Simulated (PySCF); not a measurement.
# C₆CoN₆ (-2): ligand-field states, part 3 of 3

PySCF 2.14.0. Atoms count from 0.

## 8. Ligand-field states: state-averaged CASSCF (polar angle and twist at [49.1, 0]°) in water

Job settings and geometry (Å):

```
{"job": {"kind": "lf", "basis": {"metal": "x2c-TZVPall", "ligand": "x2c-SVPall"}, "nevpt": true, "solvent": "water", "reuse": true}, "charge": -2, "metal": "Co", "open_shell": "d5"}
Co     0.000000     0.000000     0.000000
C      1.458797     0.000000     1.263650
N      2.339366     0.000000     2.026423
C     -0.729399     1.263355     1.263650
N     -1.169683     2.025951     2.026423
C     -0.729399    -1.263355     1.263650
N     -1.169683    -2.025951     2.026423
C      1.458797     0.000000    -1.263650
N      2.339366     0.000000    -2.026423
C     -0.729399     1.263355    -1.263650
N     -1.169683     2.025951    -2.026423
C     -0.729399    -1.263355    -1.263650
N     -1.169683    -2.025951    -2.026423
```

Method: state-averaged CASSCF of the metal d shell, SC-NEVPT2 on the averaged canonical orbitals, state-interaction spin-orbit coupling.

The log of the run:

```text
basis functions 216, electrons 107, active (5e, 5o)
start from the orbitals of the previous structure
stage 1: DIIS on the effective Fock matrix, level shift 0.30
cycle   1  E = -1933.6365109858  dE = -1.934e+03  max|g| = 2.730e+00
cycle   2  E = -1942.9039095154  dE = -9.267e+00  max|g| = 6.517e-01
cycle   3  E = -1944.3586649626  dE = -1.455e+00  max|g| = 9.603e-01
cycle   4  E = -1943.3989622659  dE =  9.597e-01  max|g| = 9.251e-01
cycle   5  E = -1942.3507945961  dE =  1.048e+00  max|g| = 1.605e+00
cycle   6  E = -1941.8501328328  dE =  5.007e-01  max|g| = 1.693e+00
cycle   7  E = -1941.6393861544  dE =  2.107e-01  max|g| = 1.770e+00
cycle   8  E = -1941.3701332186  dE =  2.693e-01  max|g| = 1.917e+00
cycle   9  E = -1941.2594955037  dE =  1.106e-01  max|g| = 1.969e+00
cycle  10  E = -1941.2246127391  dE =  3.488e-02  max|g| = 1.988e+00
...
cycle  32  E = -1945.3144746386  dE = -1.336e-04  max|g| = 2.252e-03
cycle  33  E = -1945.3145030245  dE = -2.839e-05  max|g| = 1.490e-03
cycle  34  E = -1945.3145136016  dE = -1.058e-05  max|g| = 1.278e-03
cycle  35  E = -1945.3145152213  dE = -1.620e-06  max|g| = 3.044e-04
cycle  36  E = -1945.3145154124  dE = -1.911e-07  max|g| = 2.664e-04
cycle  37  E = -1945.3145154620  dE = -4.963e-08  max|g| = 1.036e-04
cycle  38  E = -1945.3145154765  dE = -1.452e-08  max|g| = 7.293e-05
cycle  39  E = -1945.3145154807  dE = -4.193e-09  max|g| = 5.503e-05
cycle  40  E = -1945.3145154820  dE = -1.245e-09  max|g| = 2.119e-05
cycle  41  E = -1945.3145154823  dE = -3.015e-10  max|g| = 1.844e-05
cycle  42  E = -1945.3145154824  dE = -8.549e-11  max|g| = 6.533e-06
converged average energy = -1945.3145154824

 mult deg   label        CASSCF/cm-1   NEVPT2/cm-1
   2   2   2E'                 0.0           0.0
   2   1   2A1'             9393.1       32847.4
   4   2   4E''             -387.5       51667.8
   4   2   4E''             5834.3       56190.6
   2   2   2E''            13757.6       57923.1
   4   1   4A1''            2391.6       60262.1
   2   2   2E''            16136.1       60518.7
   4   1   4A2''            1402.5       61595.4
   2   2   2E''            10988.3       61963.4
   2   1   2A1''           13724.3       63917.5
   2   1   2A2''           11448.1       64809.8
   2   1   2A1''           10630.9       65327.3
   2   1   2A2''           16136.6       65399.8
   2   2   2E''            24817.2       71311.2
   2   1   2A1''           26033.6       76381.4
   2   1   2A2''           24877.2       76467.6
   2   2   2E''            22366.0       79072.6
   6   1   6A1'            -2824.8       80841.9
   4   2   4E'             20421.3       97235.7
   4   1   4A1'            19300.8       97397.3
   4   2   4E'             23163.7      102167.8
   4   1   4A2'            27580.1      103130.5
   4   2   4E'             29354.4      104806.9
   2   1   2A1'            30969.7      105429.9
   2   2   2E''            49262.3      107195.4
   4   1   4A2'            35045.0      107561.2
   4   1   4A1'            29924.5      107663.3
   2   1   2A1'            33832.1      108840.8
   2   1   2A2'            33351.4      109344.0
   2   2   2E'             32210.2      110372.1
   2   2   2E'             36779.1      111428.9
   2   1   2A1'            40249.9      111870.8
   2   2   2E'             40944.2      112063.6
   2   1   2A2'            43986.6      112615.4
   2   2   2E'             42316.0      113101.6
   2   1   2A2'            39989.1      115276.4
   2   2   2E'             42925.1      115313.4
   2   2   2E'             45639.6      116950.8
   2   2   2E'             43666.7      117847.3
   2   1   2A1'            47963.9      118496.8
   4   2   4E'             44928.7      120691.0
   2   1   2A2'            46749.1      120998.1
   2   2   2E'             56672.3      123912.6
   2   1   2A1'            61263.7      125824.0
   2   2   2E'             61372.9      129968.3
   2   1   2A1'            64268.7      130632.6
   2   2   2E'             63688.1      130773.8
   2   1   2A2'            74740.2      137168.4
   2   2   2E'             76487.8      138281.7
   4   1   4A2''           65271.5      141854.7
   4   1   4A1''           65463.3      142543.7
   4   2   4E''            62815.0      143166.5
   2   1   2A1''           73214.9      148404.0
   4   2   4E''            70866.1      149616.8
   2   1   2A2''           74831.9      151326.8
   2   2   2E''            75309.3      151422.9
   2   1   2A1'           138590.3      151596.8
   2   1   2A1''           77427.3      155105.2
   2   2   2E''            92102.2      155925.7
   2   1   2A2''           79396.4      155970.8

spin-orbit levels / cm-1
      0.00  x2  2E' 1.00
    900.05  x2  2E' 1.00
  33293.59  x2  2A1' 1.00
  51817.53  x2  4E'' 0.99
  51997.54  x2  4E'' 1.00
  52169.38  x2  4E'' 0.99
  52351.84  x2  4E'' 0.99
  56492.39  x2  4E'' 0.99
  56532.41  x2  4E'' 0.99
  56653.79  x2  4E'' 0.98
  56878.41  x2  4E'' 0.99
  58189.76  x2  2E'' 1.00
  58564.55  x2  2E'' 0.99
  60599.90  x2  2E'' 0.96
  60668.31  x2  4A1'' 0.99
  60669.86  x2  4A1'' 0.97 4A2'' 0.03
  61324.23  x2  2E'' 0.85 2E'' 0.14
  61969.02  x2  4A2'' 0.96
  62102.71  x2  4A2'' 0.96 4A1'' 0.03
  62280.88  x2  2E'' 0.86 2E'' 0.13
  62737.89  x2  2E'' 0.98
  64429.19  x2  2A1'' 0.97
  65058.96  x2  2A2'' 0.77 2A1'' 0.22
  65819.42  x2  2A2'' 0.74 2A1'' 0.17 2A2'' 0.08
  66074.06  x2  2A1'' 0.60 2A2'' 0.25 2A2'' 0.15
  71382.22  x2  2E'' 1.00
  72143.82  x2  2E'' 1.00
  76838.03  x2  2A1'' 0.91 2A2'' 0.09
  76943.42  x2  2A2'' 0.91 2A1'' 0.09
  79513.79  x2  2E'' 1.00
```

Run time: 37 s. Hardware: 1 thread of Intel Xeon Platinum 8488C, shared host; peak memory 0.65 GiB.

Warnings kept with the result: an active orbital is not mainly the metal shell.

An active orbital is only 61 % metal, under the run's own bar for a metal shell, so levels, ζ, ground spin and magnetism of this run may not be those of the metal's shell and are not read here.

## 9. Summary of results

This closing draws on all 3 parts.

| quantity | value |
| --- | --- |
| ligand-field states | no level gives a usable value |

**Reading.** Steps 2, 3, 4, 5, 6, 7, 8 are set aside: its active space failed the test for the metal's shell.
